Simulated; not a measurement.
# C3O: a trial structure relaxed, part 4 of 4

The task: take a trial cell of C3O to zero force and stress.

DFT PBE+D3(BJ), scalar-relativistic, plane waves, PAW. Earlier steps stand in the parts before.

## Step 7: Relaxation repeated from the relaxed cell

Input file input.yaml:

```yaml
crystal:
  lattice:
    - [2.3547799623, 0.0, 0.0]
    - [0.0, 2.3547799623, 0.0]
    - [0.0, 0.0, 6.3033205945]
  atoms:
    - { symbol: C, position: [0.0, 0.5, 0.0] }
    - { symbol: C, position: [0.5, 0.0, 0.0] }
    - { symbol: C, position: [0.0, 0.0, 0.5], spin: 0.36 }
    - { symbol: O, position: [0.5, 0.5, 0.5] }
basis:
  ecutwfc: 420
kpoints:
  mp_grid: { grid: [20, 20, 8] }
hamiltonian:
  xc: pbe
  dispersion: d3bj
scf:
  occupations: { method: gaussian, width: 0.1 }
output:
  forces: true
  stress: true
  eigenvalues: true
  populations: true
magnetization:
  spin_polarized: true
relax:
  adjacent_minimum: "off"
  f_tol: 0.01
  max_steps: 80
  cell: { stress_tol: 0.05 }
```

Launch:

```
dft run input.yaml --threads 1 --pin off --max-ram 2560MiB --backend cpu --events-out ev --progress --plain --runs-dir out
```

The program printed, shortened:

```text
Warning: RAYON_NUM_THREADS=1 ignored (pool sized by the plan → 1); use --threads N
[...]
Pseudopotentials: kind: paw
Pseudopotential: C, paw, valence charge 4, recommended cutoff 420 eV (normal), C.paw
Pseudopotential: O, paw, valence charge 6, recommended cutoff 420 eV (normal), O.paw
Functional definition: PBE
[...]
Crystal: 4 atoms, lattice volume = 34.952 Å³
Basis set: ecut = 420 eV, 681 PW (Γ), exchange–correlation on 32×32×90 points (8 copies of the dense FFT grid, shifted against one another)
[...]
WARN: dispersion: an atom stands within reach of a switch of its C6 between two reference coordination numbers of its element: through that C6 alone, e_disp changes by 0.025 eV or more while the distances to its neighbours run over a stretch of 0.05 Å that contains this geometry (sites [...]
  cell:  # Å, volume = 34.9518 Å³
    - [2.3547799623, 0.0, 0.0]
    - [0.0, 2.3547799623, 0.0]
    - [0.0, 0.0, 6.3033205945]
  atoms:
    - { symbol: C, position: [0.0, 0.5000000000000001, 0.0] }
    - { symbol: C, position: [0.5000000000000001, 0.0, 0.0] }
    - { symbol: C, position: [0.0, 0.0, 0.5] }
    - { symbol: O, position: [0.5000000000000001, 0.5000000000000001, 0.5] }
--- Löwdin populations: 4 sites ---
  site symbol       q [e]    m [muB]
     0      C      3.9859    -0.0030
     1      C      3.9859    -0.0030
     2      C      3.8003     0.6175
     3      O      6.1177     0.0329
  spilling = 0.006123 (of n_electrons = 18.000000)
```

It took 59 s on 1 thread of Arm Neoverse V2, shared host; peak memory 0.52 GiB.

The steps of the relaxation:

```csv
step,energy from step 1 (eV/cell),largest force component (eV/Å),pressure (GPa),volume (Å³)
1,0.0000,0.0000,0.00,34.95
2,0.0000,0.0000,0.00,34.95
```

Step 1 is the start. Step 2 repeats the geometry before it on a plane-wave basis chosen anew for that cell, so its energy need not be comparable with the rows above.

|  | before | after | change |
| --- | --- | --- | --- |
| a (Å) | 2.355 | 2.355 | 0.0 % |
| b (Å) | 2.355 | 2.355 | 0.0 % |
| c (Å) | 6.303 | 6.303 | 0.0 % |
| volume (Å³/atom) | 8.74 | 8.74 | 0.0 % |
| shortest distance (Å) | 1.665 | 1.665 | 0.0 % |
| space group (0.01 Å) | P4/mmm | P4/mmm | same |

Forces and stress were held to the start's 16 operations: a distortion of lower symmetry was not tested.

Site by site:

```tsv
atom	moment in the atom's sphere (μB)	Löwdin electrons
C1	0.00	3.99
C2	0.00	3.99
C3	0.33	3.80
O4	0.05	6.12
```

## Step 8: Variant: scf.algorithm direct_min

input.yaml, as its differences from that of step 7:

```diff
@@ -19,13 +19,8 @@
   occupations: { method: gaussian, width: 0.1 }
+  algorithm: direct_min
 output:
   forces: true
+  eigenvalues: true
   stress: true
-  eigenvalues: true
-  populations: true
 magnetization:
   spin_polarized: true
-relax:
-  adjacent_minimum: "off"
-  f_tol: 0.01
-  max_steps: 80
-  cell: { stress_tol: 0.05 }
```

Launch:

```
dft run input.yaml --threads 1 --pin off --max-ram 2560MiB --backend cpu --events-out ev --progress --plain --runs-dir out
```

The program printed, shortened:

```text
Warning: RAYON_NUM_THREADS=1 ignored (pool sized by the plan → 1); use --threads N
[...]
[... 4 set-up lines as earlier in the session ...]
[...]
Crystal: 4 atoms, lattice volume = 34.952 Å³
Basis set: ecut = 420 eV, 681 PW (Γ), exchange–correlation on 32×32×90 points (8 copies of the dense FFT grid, shifted against one another)
[...]
WARN: dispersion: an atom stands within reach of a switch of its C6 between two reference coordination numbers of its element: through that C6 alone, e_disp changes by 0.025 eV or more while the distances to its neighbours run over a stretch of 0.05 Å that contains this geometry (sites [...]
  atom   1  C      0.00000000    -0.00000000     0.00000000
  atom   2  C      0.00000000     0.00000000     0.00000000
  atom   3  C     -0.00000000     0.00000000     0.00000000
  atom   4  O      0.00000000     0.00000000     0.00000000
[...]
--- Stress (GPa, compression-positive) ---
       -0.011801       0.000000       0.000000
        0.000000      -0.011801       0.000000
        0.000000       0.000000       0.019632
  P = ⅓ Tr σ = -0.0013 GPa (-0.013 kbar)
--- Band table (eV; the first three rows and the last of 660) ---
  k-point 0 ↑: bands = ["-17.7408", "-11.2818", "-2.0643", "-0.0997", "-0.0997", "1.2246", "3.3050", "4.4545", "4.4545", "9.5789", "12.7784", "13.5300", "15.1827", "15.6159"]
[...]
```

Wall time 93 s (1 thread of Arm Neoverse V2, shared host); peak memory 0.9 GiB.

```tsv
run	ending	energy change	pressure (GPa)	gap (eV)	abs. moment (μB)	force (eV/Å)	cycles	time
step 7	converged	0	0.0	0.00	0.66	0.00	-	59 s
variant	converged	0.0 meV/atom	0.0	0.00	0.66	0.00	22	93 s
```

With the changed solver the energy agrees within 0.5 meV/atom.

## Step 9: Summary of results

This closing draws on all 4 parts. Changes of volume or cell count from the first structure of part 1.

| quantity | value |
| --- | --- |
| symmetry at the end (tolerance 0.05 Å) | space group P4/mmm (No. 123) |
| conventional cell | a = 2.355 Å, b = 2.355 Å, c = 6.303 Å, α = 90.00°, β = 90.00°, γ = 90.00° |
| volume | 8.74 Å³/atom |
| energy over the elements (uncorrected; H, N, O, F and Cl as molecules) | +2.55 eV/atom |
| gap on the mesh | none (metal) |
| total moment | 0.65 μB/cell |

In words: The space group P4/mmm (No. 123) is kept, and the volume per atom shrinks by 23.4 % from the first guess. With a positive formation energy it can't be a ground state. No finished test with a distortion of lower symmetry is shown, so the end may be a saddle point. The log warns that the dispersion term switches its coefficients with the atoms' coordination near these geometries, so kinks or extra dips may come from it and not from the bonding. Other magnetic orders were not searched.
